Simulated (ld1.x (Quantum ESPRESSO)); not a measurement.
# A TM potential for iridium, from input to tests

Aim: build the potential from the settings below, then test how well it stands in for the atom: other configurations, scattering, ghost states and the plane-wave cutoff that it needs.

Program: ld1.x (Quantum ESPRESSO) 7.5. Reference atom: PBE, scalar-relativistic, spherical and spin-unpolarised. All values are calculated.

**1. The atom and the settings**

Typed settings, in words:

* element: iridium (Ir, Z = 77)
* type: norm-conserving Troullier–Martins (Kleinman–Bylander form)
* frozen core: [Xe] 4f14
* valence charge: 9
* reference configuration: 5d7 6s2 6p0
* partial waves: 6s (bound): rc 2.60 bohr; 5d (bound): rc 1.55 bohr; 6p (bound, empty): rc 2.35 bohr
* local potential: the p channel
* core correction: not asked for

The nodes and maxima of the atom's own shells, from an earlier all-electron run, set the scale for the radii.

All-electron outer shells of the reference configuration (PBE, scalar-relativistic, ld1.x):

| shell | level (eV) | outermost node (bohr) | outermost maximum (bohr) |
| --- | --- | --- | --- |
| 4f | -62.19 | – | 0.39 |
| 5p | -54.70 | 0.54 | 1.01 |
| 5d | -7.15 | 0.59 | 1.29 |
| 6s | -6.33 | 1.17 | 2.38 |
| 6p | -1.22 | 1.39 | 3.47 |

**2. The generation run**

Ir.in

```
 &input
   title='Ir', zed=77., rel=1, dft='PBE', iswitch=3,
   config='[Xe] 4f14 5d7 6s2 6p0',
   nld=3, rlderiv=2.85, eminld=-3.0, emaxld=5.0, deld=0.02
 /
 &inputp
   pseudotype=2, tm=.true., lloc=1,
   nlcc=.false.,
   file_pseudopw='Ir.UPF', file_wfcaegen='ae.wfc', file_wfcncgen='nc.wfc', file_beta='beta', file_chi='chi'
 /
3
6S  1  0   2.00   0.00  2.60  2.60  0.0
5D  3  2   7.00   0.00  1.55  1.55  0.0
6P  2  1   0.00   0.00  2.35  2.35  0.0
 &test
   configts(1)='5d7 6s2 6p0'
 /
```

Command:

```
$ ld1.x < Ir.in > Ir.out
```

Output in Ir.out (without the banner and most projector matrices):

```text
     Program LD1 v.7.5
     --------------------------- All-electron run ----------------------------

     Ir
     scalar relativistic calculation

     atomic number is 77.00
     dft =PBE   lsd =0 sic =0 latt =0  beta=0.20 tr2=1.0E-14
     Exchange-correlation= PBE
                           (   1   4   3   4   0   0   0)
     mesh =1277 r(mesh) = 100.10249 a.u. xmin = -7.00 dx = 0.01250
     1 Ry =  13.60569312 eV, c = 137.03599908

     n l     nl                  e(Ry)          e(Ha)          e(eV)
     1 0     1S 1( 2.00)     -5596.0956     -2798.0478    -76138.7589
     2 0     2S 1( 2.00)      -978.9318      -489.4659    -13319.0457
     2 1     2P 1( 6.00)      -850.3235      -425.1617    -11569.2402
     3 0     3S 1( 2.00)      -228.9657      -114.4829     -3115.2374
     3 1     3P 1( 6.00)      -191.3673       -95.6836     -2603.6843
     4 0     4S 1( 2.00)       -48.8466       -24.4233      -664.5919
     4 1     4P 1( 6.00)       -36.5182       -18.2591      -496.8553
     3 2     3D 1(10.00)      -150.0207       -75.0104     -2041.1361
     5 0     5S 1( 2.00)        -7.2018        -3.6009       -97.9852
     5 1     5P 1( 6.00)        -4.0202        -2.0101       -54.6982
     4 2     4D 1(10.00)       -21.3872       -10.6936      -290.9872
     4 3     4F 1(14.00)        -4.5710        -2.2855       -62.1919
     5 2     5D 1( 7.00)        -0.5253        -0.2627        -7.1472
     6 0     6S 1( 2.00)        -0.4653        -0.2327        -6.3309
     6 1     6P 1( 0.00)        -0.0894        -0.0447        -1.2160

     final scf error:  5.4E-15 reached in  24 iterations

     Etot =  -35655.108730 Ry,  -17827.554365 Ha, -485112.467649 eV

     Ekin =   39651.015484 Ry,   19825.507742 Ha,  539479.548692 eV
     Encl =  -88486.601676 Ry,  -44243.300838 Ha,-1203921.547906 eV
     Eh   =   13872.563745 Ry,    6936.281873 Ha,  188745.845145 eV
     Exc  =    -692.086283 Ry,    -346.043141 Ha,   -9416.313581 eV

     normalization and overlap integrals

     s(1S/1S) =  1.000000  <r> =   0.0174  <r2> =    0.0004  r(max) =   0.0108
     s(2S/2S) =  1.000000  <r> =   0.0736  <r2> =    0.0064  r(max) =   0.0620
     s(2P/2P) =  1.000000  <r> =   0.0662  <r2> =    0.0054  r(max) =   0.0514
     s(3S/3S) =  1.000000  <r> =   0.1904  <r2> =    0.0415  r(max) =   0.1749
     s(3P/3P) =  1.000000  <r> =   0.1913  <r2> =    0.0424  r(max) =   0.1749
     s(4S/4S) =  1.000000  <r> =   0.4233  <r2> =    0.2022  r(max) =   0.3990
     s(4P/4P) =  1.000000  <r> =   0.4505  <r2> =    0.2307  r(max) =   0.4195
     s(3D/3D) =  1.000000  <r> =   0.1733  <r2> =    0.0352  r(max) =   0.1414
     s(5S/5S) =  1.000000  <r> =   0.9777  <r2> =    1.0729  r(max) =   0.8880
     s(5P/5P) =  1.000000  <r> =   1.1338  <r2> =    1.4555  r(max) =   1.0062
     s(4D/4D) =  1.000000  <r> =   0.4784  <r2> =    0.2647  r(max) =   0.4247
     s(4F/4F) =  1.000000  <r> =   0.5352  <r2> =    0.3510  r(max) =   0.3940
     s(5D/5D) =  1.000000  <r> =   1.7200  <r2> =    3.5688  r(max) =   1.2920
     s(6S/6S) =  1.000000  <r> =   2.8992  <r2> =    9.6485  r(max) =   2.3838
     s(6P/6P) =  1.000000  <r> =   4.6523  <r2> =   25.8301  r(max) =   3.4684

     ------------------------ End of All-electron run ------------------------

     --------------------- Generating NC pseudopotential ---------------------

      Generating local pot.: lloc=1, matching radius rcloc =   2.3500

      Wfc   6S  rcut= 2.602  Using Troullier-Martins method

      Wfc   5D  rcut= 1.539  Using Troullier-Martins method

     ------------------- End of pseudopotential generation -------------------

     [... the all-electron block is printed once more ...]


     Computing logarithmic derivative in   2.85755
     Computing logarithmic derivative in   2.85755
     Computing the partial wave expansion
     R is outside the sphere for l=    0 j= 0.00
       no projector for channel:   1
     R is outside the sphere for l=    2 j= 0.00

     ---------------------- Testing the pseudopotential ----------------------

     Ir
     scalar relativistic calculation

     atomic number is 77.00   valence charge is  9.00
     dft =PBE   lsd =0 sic =0 latt =0  beta=0.20 tr2=1.0E-14
     mesh =1277 r(mesh) = 100.10249 xmin = -7.00 dx = 0.01250

     n l     nl             e AE (Ry)        e PS (Ry)    De AE-PS (Ry)
     3 2     5D   1( 7.00)       -0.52531       -0.52531       -0.00000
     1 0     6S   1( 2.00)       -0.46532       -0.46532        0.00000
     2 1     6P   1( 0.00)       -0.08937       -0.08937        0.00000

     eps = 1.8E-15  iter =  8

     Etot =  -35655.108730 Ry,  -17827.554365 Ha, -485112.467649 eV
     Etotps =   -39.987972 Ry,     -19.993986 Ha,    -544.064079 eV

     Ekin =      30.819023 Ry,      15.409511 Ha,     419.314168 eV
     Encl =     -72.716092 Ry,     -36.358046 Ha,    -989.352839 eV
     Ehrt =      37.454249 Ry,      18.727125 Ha,     509.591022 eV
     Ecxc =      -7.000621 Ry,      -3.500311 Ha,     -95.248305 eV
     Epseu=     -28.544531 Ry,     -14.272265 Ha,    -388.368125 eV

     ---------------------- End of pseudopotential test ----------------------
```

Run time: 1.4 s. Hardware: 1 thread of Neoverse-V2, shared host. This counts the later configuration tests of the new file too.

All-electron and pseudo partial waves u(r) = r·R(r), from the program's wave files:

```csv
r (bohr),6p AE,6p PS
0.130,-0.0782,0.0031
0.260,0.0605,0.0119
0.390,0.1079,0.0254
0.520,0.0046,0.0420
0.650,-0.1109,0.0599
0.780,-0.1784,0.0775
0.910,-0.1924,0.0938
1.040,-0.1657,0.1085
1.170,-0.1137,0.1225
1.300,-0.0488,0.1370
1.430,0.0205,0.1538
1.560,0.0886,0.1746
1.690,0.1526,0.2008
1.820,0.2108,0.2329
1.950,0.2626,0.2700
2.080,0.3079,0.3093
2.210,0.3470,0.3470
2.340,0.3801,0.3801
2.470,0.4080,0.4080
2.600,0.4309,0.4309
2.730,0.4493,0.4493
2.860,0.4638,0.4638
2.990,0.4748,0.4748
3.120,0.4826,0.4826
3.250,0.4877,0.4877
3.380,0.4904,0.4904
```

**3. Testing the new file in other configurations**

Ir.test.in

```
 &input
   title='Ir', zed=77., rel=1, dft='PBE', iswitch=2,
   config='[Xe] 4f14 5d7 6s2 6p0'
 /
 &test
   file_pseudo='Ir.UPF', nconf=8,
   configts(1)='5d7 6s2 6p0',
   configts(2)='5d7 6s1 6p0',
   configts(3)='5d7 6s0 6p0',
   configts(4)='5d6 6s0 6p0',
   configts(5)='5d7 6s1 6p1',
   configts(6)='5d7 6s1.5 6p0',
   configts(7)='5d7 6s0 6p1',
   configts(8)='5d5 6s0 6p0'
 /
```

Command:

```
$ ld1.x < Ir.test.in > Ir.test.out
```

Ir.test.out, the pseudopotential blocks, each with the warnings that came before it:

```text
     ---------------------- Testing the pseudopotential ----------------------

     Ir
     scalar relativistic calculation

     atomic number is 77.00   valence charge is  9.00
     dft =PBE   lsd =0 sic =0 latt =0  beta=0.20 tr2=1.0E-14
     mesh =1277 r(mesh) = 100.10249 xmin = -7.00 dx = 0.01250

     n l     nl             e AE (Ry)        e PS (Ry)    De AE-PS (Ry)
     3 2     5D   1( 7.00)       -0.52531       -0.52531       -0.00000
     1 0     6S   1( 2.00)       -0.46532       -0.46532        0.00000
     2 1     6P   1( 0.00)       -0.08937       -0.08937        0.00000

     eps = 3.0E-15  iter = 12

     Etot =  -35655.108730 Ry,  -17827.554365 Ha, -485112.467649 eV
     Etotps =   -39.987973 Ry,     -19.993986 Ha,    -544.064084 eV

     Ekin =      30.819023 Ry,      15.409511 Ha,     419.314166 eV
     Encl =     -72.716093 Ry,     -36.358046 Ha,    -989.352842 eV
     Ehrt =      37.454250 Ry,      18.727125 Ha,     509.591025 eV
     Ecxc =      -7.000621 Ry,      -3.500311 Ha,     -95.248305 eV
     Epseu=     -28.544531 Ry,     -14.272265 Ha,    -388.368128 eV

     ---------------------- End of pseudopotential test ----------------------

     ---------------------- Testing the pseudopotential ----------------------

     Ir
     [...]
     n l     nl             e AE (Ry)        e PS (Ry)    De AE-PS (Ry)
     3 2     5D   1( 7.00)       -1.12623       -1.12723        0.00101
     1 0     6S   1( 1.00)       -0.99710       -0.99705       -0.00005
     2 1     6P   1( 0.00)       -0.52978       -0.53006        0.00029

     eps = 1.3E-15  iter = 22

     Etot =  -35654.382617 Ry,  -17827.191308 Ha, -485102.588376 eV
     Etotps =   -39.261471 Ry,     -19.630735 Ha,    -534.179525 eV
     dEtot_ae =       0.726113 Ry
     dEtot_ps =       0.726502 Ry,   Delta E=      -0.000389 Ry

     [...]
     ---------------------- End of pseudopotential test ----------------------

     ---------------------- Testing the pseudopotential ----------------------

     Ir
     [...]
     n l     nl             e AE (Ry)        e PS (Ry)    De AE-PS (Ry)
     3 2     5D   1( 7.00)       -1.79401       -1.79382       -0.00019
     1 0     6S   1( 0.00)       -1.57894       -1.57496       -0.00398
     2 1     6P   1( 0.00)       -1.03352       -1.03335       -0.00017

     eps = 8.6E-15  iter =  8

     Etot =  -35653.098698 Ry,  -17826.549349 Ha, -485085.119762 eV
     Etotps =   -37.978599 Ry,     -18.989300 Ha,    -516.725165 eV
     dEtot_ae =       2.010033 Ry
     dEtot_ps =       2.009374 Ry,   Delta E=       0.000659 Ry

     [...]
     ---------------------- End of pseudopotential test ----------------------

     Warning: n=1, l=0 expected 0 nodes, found 1
     ---------------------- Testing the pseudopotential ----------------------

     Ir
     [...]
     n l     nl             e AE (Ry)        e PS (Ry)    De AE-PS (Ry)
     3 2     5D   1( 6.00)       -2.71097       -2.72918        0.01820  !
     1 0     6S   1( 0.00)       -2.30919       -2.30919        0.00000
     2 1     6P   1( 0.00)       -1.66297       -1.67380        0.01082  !

     eps = 7.9E-16  iter =  9

     Etot =  -35650.853964 Ry,  -17825.426982 Ha, -485054.578605 eV
     Etotps =   -35.724726 Ry,     -17.862363 Ha,    -486.059658 eV
     dEtot_ae =       4.254766 Ry
     dEtot_ps =       4.263247 Ry,   Delta E=      -0.008480 Ry

     [...]
     ---------------------- End of pseudopotential test ----------------------

     ---------------------- Testing the pseudopotential ----------------------

     Ir
     [...]
     n l     nl             e AE (Ry)        e PS (Ry)    De AE-PS (Ry)
     3 2     5D   1( 7.00)       -0.65665       -0.65786        0.00121
     1 0     6S   1( 1.00)       -0.56100       -0.56091       -0.00009
     2 1     6P   1( 1.00)       -0.15518       -0.15517       -0.00001

     eps = 9.6E-15  iter = 27

     Etot =  -35654.718058 Ry,  -17827.359029 Ha, -485107.152287 eV
     Etotps =   -39.597157 Ry,     -19.798579 Ha,    -538.746771 eV
     dEtot_ae =       0.390672 Ry
     dEtot_ps =       0.390815 Ry,   Delta E=      -0.000143 Ry

     [...]
     ---------------------- End of pseudopotential test ----------------------

     ---------------------- Testing the pseudopotential ----------------------

     Ir
     [...]
     n l     nl             e AE (Ry)        e PS (Ry)    De AE-PS (Ry)
     3 2     5D   1( 7.00)       -0.81628       -0.81683        0.00055
     1 0     6S   1( 1.50)       -0.72399       -0.72417        0.00018
     2 1     6P   1( 0.00)       -0.29931       -0.29943        0.00012

     eps = 2.0E-15  iter = 23

     Etot =  -35654.812181 Ry,  -17827.406091 Ha, -485108.432895 eV
     Etotps =   -39.691252 Ry,     -19.845626 Ha,    -540.026996 eV
     dEtot_ae =       0.296549 Ry
     dEtot_ps =       0.296721 Ry,   Delta E=      -0.000172 Ry

     [...]
     ---------------------- End of pseudopotential test ----------------------

     ---------------------- Testing the pseudopotential ----------------------

     Ir
     [...]
     n l     nl             e AE (Ry)        e PS (Ry)    De AE-PS (Ry)
     3 2     5D   1( 7.00)       -1.23677       -1.23598       -0.00079
     1 0     6S   1( 0.00)       -1.07500       -1.07262       -0.00238
     2 1     6P   1( 1.00)       -0.59048       -0.58996       -0.00052

     eps = 9.2E-15  iter =  9

     Etot =  -35653.907016 Ry,  -17826.953508 Ha, -485096.117499 eV
     Etotps =   -38.786774 Ry,     -19.393387 Ha,    -527.720947 eV
     dEtot_ae =       1.201714 Ry
     dEtot_ps =       1.201198 Ry,   Delta E=       0.000515 Ry

     [...]
     ---------------------- End of pseudopotential test ----------------------

     ---------------------- Testing the pseudopotential ----------------------

     Ir
     [...]
     n l     nl             e AE (Ry)        e PS (Ry)    De AE-PS (Ry)
     3 2     5D   1( 5.00)       -3.70837       -3.74441        0.03605  !
     1 0     6S   1( 0.00)       -3.09967       -3.50276        0.40309  !
     2 1     6P   1( 0.00)       -2.35817       -2.40562        0.04745  !

     eps = 7.5E-16  iter =  9

     Etot =  -35647.651197 Ry,  -17823.825598 Ha, -485011.002740 eV
     Etotps =   -32.493661 Ry,     -16.246830 Ha,    -442.098780 eV
     dEtot_ae =       7.457533 Ry
     dEtot_ps =       7.494312 Ry,   Delta E=      -0.036778 Ry

     [...]
     ---------------------- End of pseudopotential test ----------------------
```

Excitation and ionisation energies from 5d7 6s2 6p0, with the error of the potential. A star marks tests that logged a warning.

```tsv
valence configuration	charge	ΔE all-electron (eV)	error AE − PS (meV)
5d7 6s1 6p0	+1	9.879	-5.3
5d7 6s0 6p0	+2	27.348	+9.0
5d6 6s0 6p0 *	+3	57.889	-115
5d7 6s1 6p1	0	5.315	-1.9
5d7 6s1.5 6p0	+0.5	4.035	-2.3
5d7 6s0 6p1	+1	16.350	+7.0
5d5 6s0 6p0	+4	101.465	-500
```

**4. Logarithmic derivatives**

Taken from the files of the generation run. The phase is arctan(r·u′/u) with u = r·R, unwrapped, with energies in Ry. A pole is an energy at which the radial function vanishes at the test radius. The pseudo phase is shifted by a multiple of π to meet the all-electron one at the reference energy. Levels narrower than the energy grid can be missing from the poles. The last column is the largest difference on the grid between −1 and +1 Ry.

```tsv
channel	radius (bohr)	reference (Ry)	poles AE	poles PS	window around the reference with phases within 0.05 rad (Ry)	largest difference near zero (rad)
s	2.86	-0.47	1.00	-2.42, 1.11	-2.2 to 2.6	0.014
p	2.86	-0.09	2.44	1.79	below 1.1	0.045
d	2.86	-0.53	-0.26, 4.94	-0.25	below 0.7	0.058
```

Phases (rad) along the scan:

```csv
E (Ry),d AE,d PS,s AE,s PS
-3.00,1.365,1.367,1.326,4.450
-2.52,1.343,1.346,1.290,4.248
-2.04,1.312,1.316,1.232,1.266
-1.56,1.257,1.264,1.125,1.145
-1.08,1.112,1.124,0.851,0.868
-0.60,-0.699,-0.694,-0.192,-0.189
-0.12,-1.651,-1.640,-1.173,-1.168
0.36,-1.796,-1.770,-1.434,-1.425
0.84,-1.921,-1.863,-1.546,-1.532
1.32,-2.131,-1.981,-1.614,-1.596
1.80,-2.692,-2.191,-1.670,-1.644
2.28,-3.804,-2.687,-1.726,-1.688
2.76,-4.313,-3.608,-1.796,-1.736
3.24,-4.498,-4.165,-1.906,-1.797
3.72,-4.592,-4.391,-2.138,-1.891
4.20,-4.650,-4.505,-2.838,-2.070
4.68,-4.693,-4.572,-3.932,-2.551
```

**5. Plane-wave convergence, by spherical Bessel functions**

This step uses the generator's waves and projectors in a separate script. Basis: spherical Bessel functions vanishing at 20 bohr, q² up to the cutoff; potential fixed at the reference.

All-electron valence levels (Ry): 6s -0.4653, 5d -0.5253, 6p -0.0894. The lowest levels of each channel (Ry) by cutoff; the last column sums, over occupied levels, occupation times the distance from the level at 400 Ry. A positive value at high cutoff is not a bound level.

```csv
cutoff (Ry),s #1,s #2,d #1,p #1,f #1,Σ f·Δε (mRy)
8,-1.8589,-0.4607,0.0531,-0.0830,0.1136,4057.8
12,-2.3856,-0.4619,-0.0566,-0.0849,0.1136,3287.6
18,-2.4272,-0.4649,-0.3716,-0.0887,0.1136,1076.8
21,-2.4309,-0.4651,-0.4435,-0.0891,0.1136,573.0
30,-2.4375,-0.4652,-0.5148,-0.0892,0.1136,74.1
40,-2.4388,-0.4653,-0.5248,-0.0893,0.1136,3.5
50,-2.4392,-0.4653,-0.5249,-0.0893,0.1136,2.6
55,-2.4395,-0.4653,-0.5250,-0.0893,0.1136,2.0
70,-2.4404,-0.4653,-0.5253,-0.0893,0.1136,0.3
90,-2.4405,-0.4653,-0.5253,-0.0893,0.1136,0.0
400,-2.4405,-0.4653,-0.5253,-0.0893,0.1136,0.0
```

The sum stays within 10 mRy from 40 Ry and within 1 mRy from 70 Ry. The sum leaves out empty levels, which can need more. Ghost test: ghost state, bound below the all-electron valence or empty levels of the same l: s at -33.2 eV.

**6. Results**

| quantity | value |
| --- | --- |
| cutoffs for 10 and 1 mRy, occupied levels | 40 Ry and 70 Ry |
| bound ghosts | s at -33.20 eV |
| largest test error (AE − PS) | -500 meV, for 5d5 6s0 6p0 |
| largest phase difference near zero energy, channels read | 0.058 rad |

**Reading.** A bound ghost (s) makes it unfit for use: electrons can fall into a state that the atom doesn't have. The worst unpolarised test, 5d5 6s0 6p0, is off by 500 meV on 101.5 eV; by total energies transferability rates as poor. That test lies far up in energy; among those under 40 eV, nearer to bonding, the largest error is 9.0 meV. It counts as of middling hardness, with 40 Ry needed at the looser tolerance. The slowest occupied level is 5d: taken alone it needs 40 Ry to come within 1 mRy, against 18 Ry for 6s. Near zero energy the largest phase difference among the channels read is 0.06 rad, in the d channel. In the p channel the atom's pole at 2.44 Ry sits lower, at 1.79 Ry, in the pseudo curve. The pseudo curves have a pole with no partner nearby in the atom's: s at -2.42 Ry.
